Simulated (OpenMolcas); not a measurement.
# Si: a chain of runs

Wanted: a series of 9 runs (ROHF/cc-pVTZ, CASSCF(4,4)/cc-pVTZ, CASPT2(4,4)/cc-pVTZ, CASPT2[IPEA 0](4,4)/cc-pVTZ, SC-NEVPT2(4,4)/cc-pVTZ, PC-NEVPT2(4,4)/cc-pVTZ, MC-PDFT[tPBE](4,4)/cc-pVTZ, MC-PDFT[ftPBE](4,4)/cc-pVTZ, and more) of Si. 

The calculation is run with OpenMolcas 26.06.

36 further runs of the same task are left out: 36 set aside as unsound or not needed.

## (1) A single-point energy at ROHF/cc-pVTZ (run 1)

Input file step1.inp:

```
* Si Hartree-Fock

&gateway
  baslib=$CurrDir
  coord
  1
  angstrom
  Si       0.000000       0.000000       0.000000
  basis=cc-pVTZ
  group=NoSym

&seward

&scf
  uhf
  spin=3
  prorbitals=1 1

&rasscf
  fileorb=$Project.UnaOrb
  spin=3
  nactel=2 0 0
  inactive=6
  ras2=2
  outorbitals=Canonical
  orblisting=Nothing
```

The basis set cc-pVTZ is read from a file made from the Basis Set Exchange's data (not shown).

On the command line:

```
$ export MOLCAS_MEM=1860
$ pymolcas step1.inp > step1.log
```

What it wrote:

```text
--- Start Module: gateway ---

                                              &GATEWAY

                       available to each process: 1.9 GB of memory, 1 thread

 Basis Set     1 Label: SI.CC-PVTZ
 Basis set is read from library:.
 basistype.tbl is not found

++    Symmetry information:
      ---------------------

                    Character Table for C1

                             E
                    a        1  x, y, xy, Rz, z, xz, Ry, yz, Rx, I
--

++    Basis set information:
      ----------------------

      Basis set label: SI.CC-PVTZ.........

      Electronic valence basis set:
      ------------------
      Associated Effective Charge  14.000000 au
      Associated Actual Charge     14.000000 au
      Nuclear Model: Point charge

      Shell  nPrim  nBasis  Cartesian Spherical Contaminant
         s      15       5        X
         p       9       4        X
         d       2       2                 X
         f       1       1                 X
--

++    Molecular structure info:
      -------------------------

                    ************************************************
                    **** Cartesian Coordinates / bohr, angstrom ****
                    ************************************************

     Center  Label                x              y              z                     x              y              z
        1      SI1              0.000000       0.000000       0.000000              0.000000       0.000000       0.000000
--

            Nuclear Potential Energy              0.00000000 au

--- Stop Module: gateway /rc=_RC_ALL_IS_WELL_ ---

--- Start Module: seward ---

                                              &SEWARD

                       available to each process: 1.9 GB of memory, 1 thread

               SEWARD will generate:
                  Multipole Moment integrals up to order  2
                  Kinetic Energy integrals
                  Nuclear Attraction integrals (point charge)
                  One-Electron Hamiltonian integrals
                  Velocity integrals
                  Orbital angular momentum around (  0.0000   0.0000   0.0000 )
                  Velocity quadrupole around (  0.0000   0.0000   0.0000 )
                  Two-Electron Repulsion integrals

                   Integrals are discarded if absolute value <: 1.00E-14
                   Integral cutoff threshold is set to       <: 1.00E-16

            Nuclear Potential Energy              0.00000000 au

      Basis set specifications :
      Symmetry species         a
      Basis functions           34

--- Stop Module: seward /rc=_RC_ALL_IS_WELL_ ---

--- Start Module: scf ---

                                                &SCF

                       available to each process: 1.9 GB of memory, 1 thread

++    Input section:
      --------------

      Header of the integral files:

      Cartesian coordinates in angstrom:
      -----------------------------------------------------
      No.  Label        X            Y            Z
      -----------------------------------------------------
       1   SI1        0.00000000   0.00000000   0.00000000
      -----------------------------------------------------
      Nuclear repulsion energy =    0.00000000
--

++    Orbital specifications:
      -----------------------

      Symmetry species               1
                                     a
      Frozen orbitals                0
      Start temperature = 0.500
      End temperature   = 0.010
      Temperature Factor= 0.460
      Deleted orbitals               0
      Total number of orbitals      34
      Number of basis functions     34
--

      Molecular charge                           0.000

++    Optimization specifications:
      ----------------------------

      SCF Algorithm: Conventional USCF
      D(i)-D(i-1) density differences are used
      Number of density matrices in core                 5
      Maximum number of NDDO SCF iterations            400
      Maximum number of HF SCF iterations              400
      Threshold for SCF energy change             1.00E-09
      Threshold for density matrix                1.00E-04
      Threshold for Fock matrix                   1.50E-04
      Threshold for linear dependence             1.00E-09
      Threshold at which DIIS is turned on        1.50E-01
      Maximum depth in the DIIS procedure                5
      Maximum depth in the BFGS Hessian update          30
      Threshold at which QNR/C2DIIS is turned on  7.50E-02
      Threshold for Norm(delta) (QNR/C2DIIS)      1.00E-03
      All orbitals punched on: UHFORB
--

      Input vectors read from INPORB
      Orbital file label: *Guess orbitals

++ Convergence information
                               UHF SCF        iterations: Energy and convergence statistics

Iter     Tot. SCF        One-elec.       Two-elec.     Energy      Max Dij or  Max Fij      DNorm      TNorm      AccCon     Time
         Energy          Energy          Energy        Change      Delta Norm                                                in Sec.
   1  -288.367188233  -400.121455594   111.754267361   0.00E+00    8.09E-02*   4.35E-01*    5.29E+00   6.26E+01   None         0.
   2  -287.905155672  -397.813557850   109.908402178   4.62E-01*   8.07E-02*   3.05E-14     3.75E+00   6.20E+01   EDIIS        0.
   3  -288.514507038  -399.499122741   110.984615704  -6.09E-01*   3.40E-02*   1.88E-02*    1.11E+00   6.23E+01   EDIIS        0.
[... 10 lines of this table left out ...]
  14  -288.856118687  -400.546693199   111.690574512  -1.20E-03*   1.45E-02*   6.49E-03*    1.80E-01   6.26E+01   EDIIS        0.

[... 10 lines left out ...]
       Convergence after  19 Iterations
[... 3 lines left out ...]
 *                                             SCF/KS-DFT Program, Final results                                             *
 *                                                       Final Results                                                       *
[... 76 lines left out ...]
      Title: Natural orbitals
[... 26 lines left out ...]
      Dipole Moment (debye):
[... 30 lines left out ...]
      Nuclear repulsion energy =    0.00000000
[... 15 lines left out ...]
++    Orbital specifications:
      -----------------------

      Symmetry species                           1
                                                 a
      Frozen orbitals                            0
      Inactive orbitals                          6
      Active orbitals                            2
      RAS1 orbitals                              0
      RAS2 orbitals                              2
      RAS3 orbitals                              0
      Secondary orbitals                        26
      Deleted orbitals                           0
      Number of basis functions                 34
--

++    CI expansion specifications:
      ----------------------------

      Number of CSFs                             1
      Number of determinants                     1
      Number of root(s) required                 1
      Root chosen for geometry opt.              1
      CI root used                               1

      highest root included in the CI            1
      max. size of the explicit Hamiltonian      1
--

++    Optimization specifications:
      ----------------------------

      RASSCF algorithm: Conventional
      Maximum number of macro iterations       200
      Maximum number of SX iterations          100
      Threshold for RASSCF energy            1.000E-08
      Threshold for max MO rotation          1.000E-01
      Threshold for max BLB element          1.000E-04
      Level shift parameter                  5.000E-01
      Make Quasi-Newton update
--

      The MO-coefficients are taken from the file:
      step1.UnaOrb
      Title:UHF natural orbitals

      Total molecular charge    0.00

      ************************************************************************************************************************
      *                                            Wave function control section                                             *
      ************************************************************************************************************************

                                         RASSCF iterations: Energy and convergence statistics
                                         ----------------------------------------------------

          iter iter root      energy       change     param      element    value   shift minimum  type update hh:mm:ss
 Nr of preliminary CI iterations:   1
        1   1    7    1  -288.85207547    0.00E+00  -2.57E-03    6   9 1 -6.37E-03*  0.34   0.00    SX    NO    0:00:00
        2   1    7    1  -288.85213861   -6.31E-05* -1.21E-03    6   9 1 -3.07E-03*  0.34   0.00    SX    NO    0:00:00
        3   1    7    1  -288.85214893   -1.03E-05* -5.82E-04    6   9 1 -1.46E-03*  0.34   0.00    SX    NO    0:00:00
        4   1    7    1  -288.85215093   -2.01E-06*  2.76E-04    6   9 1 -6.92E-04*  0.34   0.00    SX    NO    0:00:00
        5   1    6    1  -288.85215137   -4.32E-07*  2.47E-04    6   9 1 -3.26E-04*  0.34   1.90    LS   YES    0:00:00
        6   1    5    1  -288.85215149   -1.24E-07*  1.94E-05    6  15 1  4.38E-05   0.34   1.00    QN   YES    0:00:00
        7   1    4    1  -288.85215149   -3.53E-09  -1.47E-05    6  15 1  2.01E-05   0.34   1.62    QN   YES    0:00:00
      Convergence after  7 iterations
        8   1    4    1  -288.85215150   -6.90E-10  -1.47E-05    6   9 1  3.15E-06   0.34   1.62    QN   YES    0:00:00

      ************************************************************************************************************************
                                                      Wave function printout:
                       occupation of active orbitals, and spin coupling of open shells (u,d: Spin up or down)
      ************************************************************************************************************************

      Note: transformation to natural orbitals
      has been made, which may change the order of the CSFs.

      printout of CI-coefficients larger than  0.05 for root  1
      energy=    -288.852151
      conf/sym  11     Coeff  Weight
             1  uu   1.00000 1.00000

      Natural orbitals and occupation numbers for root  1
      sym 1:   1.000000   1.000000

      ************************************************************************************************************************
      *                                                    Final results                                                     *
      ************************************************************************************************************************

++    Final optimization conditions:
      ------------------------------

      Average CI energy                            -288.85215150
      RASSCF energy for state  1                   -288.85215150
      Super-CI energy                                -0.00000000
      RASSCF energy change                           -0.00000000
      Max change in MO coefficients               4.831E-05
      Max non-diagonal density matrix element    -1.474E-05
      Maximum BLB matrix element                  3.151E-06
      (orbital pair   6,   9 in symmetry   1)
      Norm of electronic gradient            4.887E-06
--

      Final state energy(ies):
      ------------------------

::    RASSCF root number  1 Total energy:   -288.85215150
      Von Neumann Entropy (Root   1) =  1.00000

      Mulliken population analysis for root number:  1
      -----------------------------------------------

++    Molecular charges:
      ------------------

      Mulliken charges per centre
      ---------------------------

                SI1
      Total   14.0000

      N-E     -0.0000

      Total electronic charge=   14.000000

      Total            charge=   -0.000000
--

      Expectation values of various properties for root number:  1
      -----------------------------------------------------------

++    Molecular properties:
      ---------------------

      Charge (e):
                      =   -0.0000
      Dipole Moment (debye):
      Origin of the operator (angstrom)=    0.0000    0.0000    0.0000
                   X=  6.5393E-13               Y= -3.7812E-14               Z=  2.8749E-12           Total=  2.9485E-12
      Quadrupole Moment (debye*angstrom):
      Origin of the operator (angstrom)=    0.0000    0.0000    0.0000
                  XX= -1.5971E+01              XY=  3.1595E-02              XZ=  2.8649E-02              YY= -1.3301E+01
                  YZ=  2.4216E+00              ZZ= -1.3775E+01
      In traceless form (debye*angstrom)
                  XX= -2.4329E+00              XY=  4.7393E-02              XZ=  4.2974E-02              YY=  1.5726E+00
                  YZ=  3.6325E+00              ZZ=  8.6030E-01
--

      Mulliken spin population analysis for root number:  1
      ---------------------------------------------------

++    Molecular charges:
      ------------------

      Mulliken spin population per centre
      ---------------------------

                SI1
      Total    2.0000

      Total electronic spin=    2.000000
--

      Canonical orbitals are written to the RASORB file
      Natural orbitals for root   1 are written to the RASORB.1 file
      Spin density orbitals for root   1 are written to the SPDORB.1 file

--- Stop Module: rasscf /rc=_RC_ALL_IS_WELL_ ---

.##################.
.# Happy landing! #.
.##################.

    Timing: Wall=2.00 User=1.61 System=0.37
```

Wall time 2.2 s (1 thread of Arm Neoverse V2, shared host); peak memory 0.37 GiB.

## (2) The Si atom: the energy at CASSCF(4,4)/cc-pVTZ (run 2)

Input file step2.inp:

```
* Si CASSCF

&GATEWAY
  BasLib = $CurrDir
  Coord
  1
  angstrom
  Si       0.000000       0.000000       0.000000
  Basis = cc-pVTZ
  Group = NoSym

&SEWARD

&RASSCF
  FileOrb = $CurrDir/step1.RasOrb
  Spin = 3
  Nactel = 4 0 0
  Inactive = 5
  Ras2 = 4
  OrbListing = Nothing
  OrbAppear = Compact
```

The basis set cc-pVTZ is read from a file made from the Basis Set Exchange's data (not shown).

Run the same way, it converges to -288.86543 Eh (log not shown).

Runs 3 to 7 aren't shown in full; the table further down has their settings and results.

## (3) The Si atom: the energy at MC-PDFT[ftPBE](4,4)/cc-pVTZ (run 8)

Input file step8.input:

```
* Si MC-PDFT
>>> EXPORT MOLCAS_PRINT=2

&gateway
 baslib=$CurrDir
 coord
 1
 angstrom
 Si       0.000000       0.000000       0.000000
 basis=cc-pVTZ
 group=NoSym

&seward

&rasscf
 fileorb=$CurrDir/step2.RasOrb
 spin=3
 nactel=4 0 0
 inactive=5
 ras2=4
 orblisting=Nothing
 orbappear=Compact

&mcpdft
 ksdft=FT:PBE
```

The basis set cc-pVTZ is read from a file made from the Basis Set Exchange's data (not shown).

Run the same way, it converges to -289.28438 Eh (log not shown).

## (4) The Si atom: a single-point energy at MRCI(4,4)/cc-pVTZ (run 9)

Input file step9.inp:

```
&GATEWAY
BASLIB
$CurrDir
COORD
1
angstrom
Si       0.000000       0.000000       0.000000
BASIS
cc-pVTZ
GROUP
NoSym
&SEWARD
&RASSCF
FILEORB
$CurrDir/step2.RasOrb
SPIN
3
NACTEL
4 0 0
INACTIVE
5
RAS2
4
ORBLISTING
Nothing
ORBAPPEAR
Compact
&MOTRA
LUMORB
FROZEN
5
&GUGA
ELECTRONS
4
SPIN
3
INACTIVE
0
ACTIVE
4
CIALL
1
&MRCI
SDCI
```

The basis set cc-pVTZ is read from a file made from the Basis Set Exchange's data (not shown).

Run the same way, it converges to -288.93232 Eh (log not shown).

## (5) Overview of the runs

```tsv
run	level	active rule	inactive	energy (Eh)	dipole moment (D) of the reference	wall time
1	ROHF/cc-pVTZ	–	–	-288.852151	0.00	2.2 s
2	CASSCF(4,4)/cc-pVTZ	full valence	5	-288.865428	0.00	1.5 s
3	CASPT2(4,4)/cc-pVTZ	full valence	5	-288.914955	0.00	1.5 s
4	CASPT2[IPEA 0](4,4)/cc-pVTZ	full valence	5	-288.924569	0.00	1.5 s
5	SC-NEVPT2(4,4)/cc-pVTZ	full valence	5	-288.917515	0.00	1.5 s
6	PC-NEVPT2(4,4)/cc-pVTZ	full valence	5	-288.917713	0.00	1.5 s
7	MC-PDFT[tPBE](4,4)/cc-pVTZ	full valence	5	-289.219201	0.00	1.6 s
8	MC-PDFT[ftPBE](4,4)/cc-pVTZ	full valence	5	-289.284378	0.00	1.7 s
9	MRCI(4,4)/cc-pVTZ	full valence	5	-288.932322	0.00	1.6 s
```

## (6) Summary of results

| quantity | value |
| --- | --- |
| Si atom, run 9: total energy | -288.93232 Eh |
| Si atom, run 9: dipole moment (CASSCF density) | 0.00 D |

Below the ROHF energy at the same shape and in the same basis (cc-pVTZ): CASSCF(4,4) -13.3 mEh; CASPT2(4,4) -62.8 mEh; CASPT2[IPEA 0](4,4) -72.4 mEh; SC-NEVPT2(4,4) -65.4 mEh; PC-NEVPT2(4,4) -65.6 mEh; MRCI(4,4) -80.2 mEh. Active-space methods hold only the correlation inside their space unless a perturbation or CI step follows. All runs together took 15 s, the longest 2.2 s.
